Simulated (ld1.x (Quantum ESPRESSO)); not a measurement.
# Ta: generating and testing a TM potential, part 2 of 2

Do these settings give a usable potential? It is generated, then checked for transferability, scattering, ghosts and hardness.

ld1.x (Quantum ESPRESSO) 7.5; PBEsol, fully relativistic. Earlier steps stand in the parts before.

## (3) Testing the new file in other configurations

Input file Ta.test.in:

```
 &input
   title='Ta', zed=73., rel=2, dft='PBESOL', iswitch=2,
   config='[Xe] 4f14 5d3 6s2 6p0', rel_dist='average'
 /
 &test
   file_pseudo='Ta.UPF', nconf=8,
   configts(1)='5d3 6s2 6p0',
   configts(2)='5d3 6s1 6p0',
   configts(3)='5d3 6s0 6p0',
   configts(4)='5d2 6s0 6p0',
   configts(5)='5d3.5 6s1.5 6p0',
   configts(6)='5d2 6s2 6p0',
   configts(7)='5d2 6s2 6p1',
   configts(8)='5d3 6s1 6p1'
 /
```

Run with:

```bash
$ ld1.x < Ta.test.in > Ta.test.out
```

Ta.test.out, the pseudopotential blocks, each with the warnings that came before it:

```text
     ---------------------- Testing the pseudopotential ----------------------

     Ta
     dirac relativistic calculation

     atomic number is 73.00   valence charge is  5.00
     dft =PBESOL   lsd =0 sic =0 latt =0  beta=0.20 tr2=1.0E-14
     mesh =1273 r(mesh) = 100.43799 xmin = -7.00 dx = 0.01250

     n l  j  nl             e AE (Ry)       e PS (Ry)    De AE-PS (Ry)
     3 2 1.5 5D   1( 1.20)       -0.29274       -0.26617       -0.02657  !
     3 2 2.5 5D   1( 1.80)       -0.24961       -0.26617        0.01656  !
     1 0 0.5 6S   1( 2.00)       -0.40229       -0.40229        0.00000
     2 1 0.5 6P   1( 0.00)       -0.12492       -0.12492       -0.00000
     2 1 1.5 6P   1( 0.00)       -0.09168       -0.09168        0.00000

     eps = 6.1E-15  iter = 15

     Etot =  -31242.464998 Ry,  -15621.232499 Ha, -425075.391174 eV
     Etotps =   -18.781862 Ry,      -9.390931 Ha,    -255.540247 eV

     Ekin =       8.557631 Ry,       4.278816 Ha,     116.432502 eV
     Encl =     -24.001966 Ry,     -12.000983 Ha,    -326.563386 eV
     Ehrt =       8.506203 Ry,       4.253101 Ha,     115.732782 eV
     Ecxc =     -12.709409 Ry,      -6.354705 Ha,    -172.920321 eV
     (Ecc =      -9.106412 Ry,      -4.553206 Ha,    -123.899047 eV)
     Epseu=       0.865680 Ry,       0.432840 Ha,      11.778176 eV

     ---------------------- End of pseudopotential test ----------------------

     Warning: n=2, l=1 expected 0 nodes, found 1
     ---------------------- Testing the pseudopotential ----------------------

     Ta
     [...]
     n l  j  nl             e AE (Ry)       e PS (Ry)    De AE-PS (Ry)
     3 2 1.5 5D   1( 1.20)       -0.80266       -0.77321       -0.02945  !
     3 2 2.5 5D   1( 1.80)       -0.75548       -0.77321        0.01773  !
     1 0 0.5 6S   1( 1.00)       -0.85683       -0.85793        0.00110
     2 1 0.5 6P   1( 0.00)       -0.52322       -0.52928        0.00606  !
     2 1 1.5 6P   1( 0.00)       -0.46932       -0.46932        0.00000

     eps = 7.3E-15  iter = 10

     Etot =  -31241.839608 Ry,  -15620.919804 Ha, -425066.882303 eV
     Etotps =   -18.155985 Ry,      -9.077992 Ha,    -247.024755 eV
     dEtot_ae =       0.625391 Ry
     dEtot_ps =       0.625877 Ry,   Delta E=      -0.000487 Ry

     [...]
     ---------------------- End of pseudopotential test ----------------------

     ---------------------- Testing the pseudopotential ----------------------

     Ta
     [...]
     n l  j  nl             e AE (Ry)       e PS (Ry)    De AE-PS (Ry)
     3 2 1.5 5D   1( 1.20)       -1.37759       -1.34674       -0.03085  !
     3 2 2.5 5D   1( 1.80)       -1.32571       -1.34674        0.02104  !
     1 0 0.5 6S   1( 0.00)       -1.34984       -1.35371        0.00386
     2 1 0.5 6P   1( 0.00)       -0.96440       -1.07843        0.11403  !
     2 1 1.5 6P   1( 0.00)       -0.89127       -0.89127        0.00000

     eps = 7.0E-16  iter =  7

     Etot =  -31240.738753 Ry,  -15620.369376 Ha, -425051.904406 eV
     Etotps =   -17.052865 Ry,      -8.526433 Ha,    -232.016052 eV
     dEtot_ae =       1.726246 Ry
     dEtot_ps =       1.728996 Ry,   Delta E=      -0.002751 Ry

     [...]
     ---------------------- End of pseudopotential test ----------------------

     ---------------------- Testing the pseudopotential ----------------------

     Ta
     [...]
     n l  j  nl             e AE (Ry)       e PS (Ry)    De AE-PS (Ry)
     3 2 1.5 5D   1( 0.80)       -2.17590       -2.16282       -0.01308  !
     3 2 2.5 5D   1( 1.20)       -2.11498       -2.16282        0.04784  !
     1 0 0.5 6S   1( 0.00)       -1.98570       -1.99707        0.01137  !
     2 1 0.5 6P   1( 0.00)       -1.53317       -1.53317        0.00000
     2 1 1.5 6P   1( 0.00)       -1.43401       -1.43401        0.00000

     eps = 4.5E-16  iter =  7

     Etot =  -31239.004137 Ry,  -15619.502069 Ha, -425028.303763 eV
     Etotps =   -15.307983 Ry,      -7.653991 Ha,    -208.275717 eV
     dEtot_ae =       3.460861 Ry
     dEtot_ps =       3.473879 Ry,   Delta E=      -0.013018 Ry

     [...]
     ---------------------- End of pseudopotential test ----------------------

     ---------------------- Testing the pseudopotential ----------------------

     Ta
     [...]
     n l  j  nl             e AE (Ry)       e PS (Ry)    De AE-PS (Ry)
     3 2 1.5 5D   1( 1.40)       -0.25385       -0.22670       -0.02715  !
     3 2 2.5 5D   1( 2.10)       -0.21288       -0.22670        0.01382  !
     1 0 0.5 6S   1( 1.50)       -0.38343       -0.38443        0.00100
     2 1 0.5 6P   1( 0.00)       -0.11566       -0.11566        0.00000
     2 1 1.5 6P   1( 0.00)       -0.08496       -0.08610        0.00114

     eps = 5.1E-16  iter = 10

     Etot =  -31242.392482 Ry,  -15621.196241 Ha, -425074.404541 eV
     Etotps =   -18.708231 Ry,      -9.354116 Ha,    -254.538454 eV
     dEtot_ae =       0.072516 Ry
     dEtot_ps =       0.073630 Ry,   Delta E=      -0.001114 Ry

     [...]
     ---------------------- End of pseudopotential test ----------------------

     ---------------------- Testing the pseudopotential ----------------------

     Ta
     [...]
     n l  j  nl             e AE (Ry)       e PS (Ry)    De AE-PS (Ry)
     3 2 1.5 5D   1( 0.80)       -0.92441       -0.90401       -0.02039  !
     3 2 2.5 5D   1( 1.20)       -0.87285       -0.90401        0.03116  !
     1 0 0.5 6S   1( 2.00)       -0.92442       -0.92518        0.00076
     2 1 0.5 6P   1( 0.00)       -0.57073       -0.70052        0.12979  !
     2 1 1.5 6P   1( 0.00)       -0.51042       -0.51042        0.00000

     eps = 3.3E-15  iter = 10

     Etot =  -31241.897090 Ry,  -15620.948545 Ha, -425067.664390 eV
     Etotps =   -18.210218 Ry,      -9.105109 Ha,    -247.762640 eV
     dEtot_ae =       0.567908 Ry
     dEtot_ps =       0.571644 Ry,   Delta E=      -0.003735 Ry

     [...]
     ---------------------- End of pseudopotential test ----------------------

     BEWARE! Errors in PS-KS equations
     Warning: n=3, l=2 expected 0 nodes, found 1
     ---------------------- Testing the pseudopotential ----------------------

     Ta
     [...]
     n l  j  nl             e AE (Ry)       e PS (Ry)    De AE-PS (Ry)
     3 2 1.5 5D   1( 0.80)       -0.48405       -0.90401        0.41997  !
     3 2 2.5 5D   1( 1.20)       -0.43423       -0.90401        0.46978  !
     1 0 0.5 6S   1( 2.00)       -0.51661       -0.92518        0.40856  !
     2 1 0.5 6P   1( 0.33)       -0.20368       -0.20368        0.00000
     2 1 1.5 6P   1( 0.67)       -0.16001       -0.16001        0.00000

     eps = 8.9E-17  iter = 16

     Etot =  -31242.244899 Ry,  -15621.122450 Ha, -425072.396572 eV
     Etotps =   -18.384787 Ry,      -9.192394 Ha,    -250.137773 eV
     dEtot_ae =       0.220099 Ry
     dEtot_ps =       0.397075 Ry,   Delta E=      -0.176975 Ry

     [...]
     ---------------------- End of pseudopotential test ----------------------

     ---------------------- Testing the pseudopotential ----------------------

     Ta
     [...]
     n l  j  nl             e AE (Ry)       e PS (Ry)    De AE-PS (Ry)
     3 2 1.5 5D   1( 1.20)       -0.38830       -0.36115       -0.02714  !
     3 2 2.5 5D   1( 1.80)       -0.34307       -0.36115        0.01809  !
     1 0 0.5 6S   1( 1.00)       -0.47250       -0.47254        0.00004
     2 1 0.5 6P   1( 0.33)       -0.18147       -0.18161        0.00014
     2 1 1.5 6P   1( 0.67)       -0.14398       -0.14350       -0.00048

     eps = 7.0E-15  iter =  9

     Etot =  -31242.157125 Ry,  -15621.078563 Ha, -425071.202344 eV
     Etotps =   -18.473800 Ry,      -9.236900 Ha,    -251.348858 eV
     dEtot_ae =       0.307873 Ry
     dEtot_ps =       0.308061 Ry,   Delta E=      -0.000188 Ry

     [...]
     ---------------------- End of pseudopotential test ----------------------
```

1 test gave no usable energy difference (5d2 6s2 6p1).

The tests as a table, with energies relative to 5d3 6s2 6p0. A star marks tests that logged a warning.

```tsv
valence configuration	charge	ΔE all-electron (eV)	error AE − PS (meV)
5d3 6s1 6p0 *	+1	8.509	-6.6
5d3 6s0 6p0	+2	23.487	-37
5d2 6s0 6p0	+3	47.087	-177
5d3.5 6s1.5 6p0	0	0.987	-15
5d2 6s2 6p0	+1	7.727	-51
5d3 6s1 6p1	0	4.189	-2.6
```

## (4) Does it scatter like the atom?

Taken from the files of the generation run. The phase is arctan(r·u′/u) with u = r·R, unwrapped, with energies in Ry. A pole is an energy at which the radial function vanishes at the test radius. The pseudo phase is shifted by a multiple of π to meet the all-electron one at the reference energy. Levels narrower than the energy grid can be missing from the poles. Where the grid stepped over a known ghost or core level, its pole and its step of π were put in at the level's energy. The last column is the largest difference on the grid between −1 and +1 Ry.

| channel | radius (bohr) | reference (Ry) | poles AE | poles PS | window around the reference with phases within 0.05 rad (Ry) | largest difference near zero (rad) |
| --- | --- | --- | --- | --- | --- | --- |
| s | 3.92 | -0.40 | 0.08, 3.66 | 0.08, 3.26 | below 1.3 | 0.007 |
| p1/2 | 3.92 | -0.12 | 0.72, 4.47 | 0.06, 0.79, 4.46 | below 0.0 | 3.122 |
| p3/2 | 3.92 | -0.09 | 0.93, 4.84 | -0.48, 0.95, 4.44 | -0.4 to 2.4 | 3.132 |
| d3/2 | 3.92 | -0.29 | -0.18, 2.31 | -0.14, 2.36 | not even at the reference energy | 0.463 |
| d5/2 | 3.92 | -0.25 | -0.12, 2.38 | -0.14, 2.36 | not even at the reference energy | 0.289 |

Phases (rad) along the scan:

| E (Ry) | p3/2 AE | p3/2 PS | p1/2 AE | p1/2 PS |
| --- | --- | --- | --- | --- |
| -2.00 | 1.375 | 4.513 | 1.372 | 1.371 |
| -1.52 | 1.338 | 4.476 | 1.334 | 1.333 |
| -1.04 | 1.271 | 4.407 | 1.262 | 1.259 |
| -0.56 | 1.099 | 4.203 | 1.053 | 1.047 |
| -0.08 | -0.003 | -0.003 | -0.519 | -0.522 |
| 0.40 | -1.346 | -1.339 | -1.445 | -4.562 |
| 0.88 | -1.558 | -1.552 | -1.614 | -4.736 |
| 1.36 | -1.664 | -1.658 | -1.728 | -4.840 |
| 1.84 | -1.780 | -1.776 | -1.918 | -4.984 |
| 2.32 | -2.084 | -2.116 | -2.946 | -5.549 |
| 2.80 | -3.826 | -4.038 | -4.347 | -7.359 |
| 3.28 | -4.463 | -4.519 | -4.564 | -7.680 |
| 3.76 | -4.599 | -4.634 | -4.645 | -7.779 |
| 4.24 | -4.662 | -4.693 | -4.694 | -7.834 |
| 4.72 | -4.704 | -4.738 | -4.731 | -7.877 |

## (5) Plane-wave convergence, by spherical Bessel functions

A separate test, outside the generator: the pseudo-atom's Hamiltonian at the reference potential is diagonalised in spherical Bessel functions j_l(qr) that vanish at 20 bohr, with q² up to the cutoff.

All-electron valence levels (Ry): 6s -0.4023, 6p1/2 -0.1249, 6p3/2 -0.0917, 5d3/2 -0.2927, 5d5/2 -0.2496. The lowest levels of each channel (Ry) by cutoff; the last column sums, over occupied levels, occupation times the distance from the level at 400 Ry. A positive value at high cutoff is not a bound level.

| cutoff (Ry) | s #1 | s #2 | p1/2 #1 | p3/2 #1 | p3/2 #2 | d3/2 #1 | d5/2 #1 | f #1 | Σ f·Δε (mRy) |
| --- | --- | --- | --- | --- | --- | --- | --- | --- | --- |
| 8 | -1.4028 | -0.3896 | -0.1249 | -0.0917 | 0.0499 | -0.0811 | -0.0811 | 0.1075 | 580.5 |
| 12 | -2.3002 | -0.3998 | -0.1249 | -0.1082 | -0.0916 | -0.1824 | -0.1824 | 0.1075 | 256.4 |
| 18 | -2.5906 | -0.4014 | -0.1249 | -0.4168 | -0.0917 | -0.2509 | -0.2509 | 0.1075 | 47.4 |
| 21 | -2.6032 | -0.4015 | -0.1249 | -0.4525 | -0.0917 | -0.2603 | -0.2603 | 0.1075 | 19.1 |
| 25 | -2.6046 | -0.4018 | -0.1249 | -0.4715 | -0.0917 | -0.2643 | -0.2643 | 0.1075 | 6.5 |
| 30 | -2.6049 | -0.4021 | -0.1249 | -0.4749 | -0.0917 | -0.2660 | -0.2660 | 0.1075 | 1.0 |
| 40 | -2.6058 | -0.4022 | -0.1249 | -0.4752 | -0.0917 | -0.2661 | -0.2661 | 0.1075 | 0.3 |
| 400 | -2.6059 | -0.4023 | -0.1249 | -0.4755 | -0.0917 | -0.2662 | -0.2662 | 0.1075 | 0.0 |

The sum stays within 10 mRy from 25 Ry and within 1 mRy from 30 Ry. The sum leaves out empty levels, which can need more. Ghost test: ghost states, bound below the all-electron valence or empty levels of the same l: s at -35.5 eV, p3/2 at -6.5 eV.

## (6) Results

This closing draws on all 2 parts.

| quantity | value |
| --- | --- |
| cutoffs for 10 and 1 mRy, occupied levels | 25 Ry and 30 Ry |
| bound ghosts | s at -35.46 eV, p3/2 at -6.47 eV |
| largest miss of a reference level | 362 meV (5d) |
| largest test error (AE − PS) | -177 meV, for 5d2 6s0 6p0 (1 test unsolved) |
| largest phase difference near zero energy, channels read | 3.132 rad |

In words: It has a bound ghost (s, p3/2), a state that the atom doesn't have, and that rules the file out. Already in the reference configuration the 5d level is off by 362 meV: its channel is the local one, which carries no spin-orbit splitting. The worst unpolarised test, 5d2 6s0 6p0, is off by 177 meV on 47.1 eV; by total energies transferability rates as poor. That test lies far up in energy; among those under 40 eV, nearer to bonding, the largest error is 51 meV. Of the tests 1 gave no usable energy difference, which is a warning in itself. It counts as soft on the atom at that tolerance, with 25 Ry needed at the looser tolerance. The slowest occupied level is 5d: taken alone it needs 30 Ry to come within 1 mRy, against 18 Ry for 6s. Of the channels read, p3/2 scatters worst near zero energy, by up to 3.13 rad. A step near π is an extra or missing state, not a misfit of shape. The pseudo curves have poles with no partner nearby in the atom's: p1/2 at 0.06 Ry, p3/2 at -0.48 Ry. At positive energy that is a spurious or a displaced resonance. All of this concerns the isolated atom, not yet a solid.

Timing: the run behind this took 2.3 s on one thread (processor not recorded).
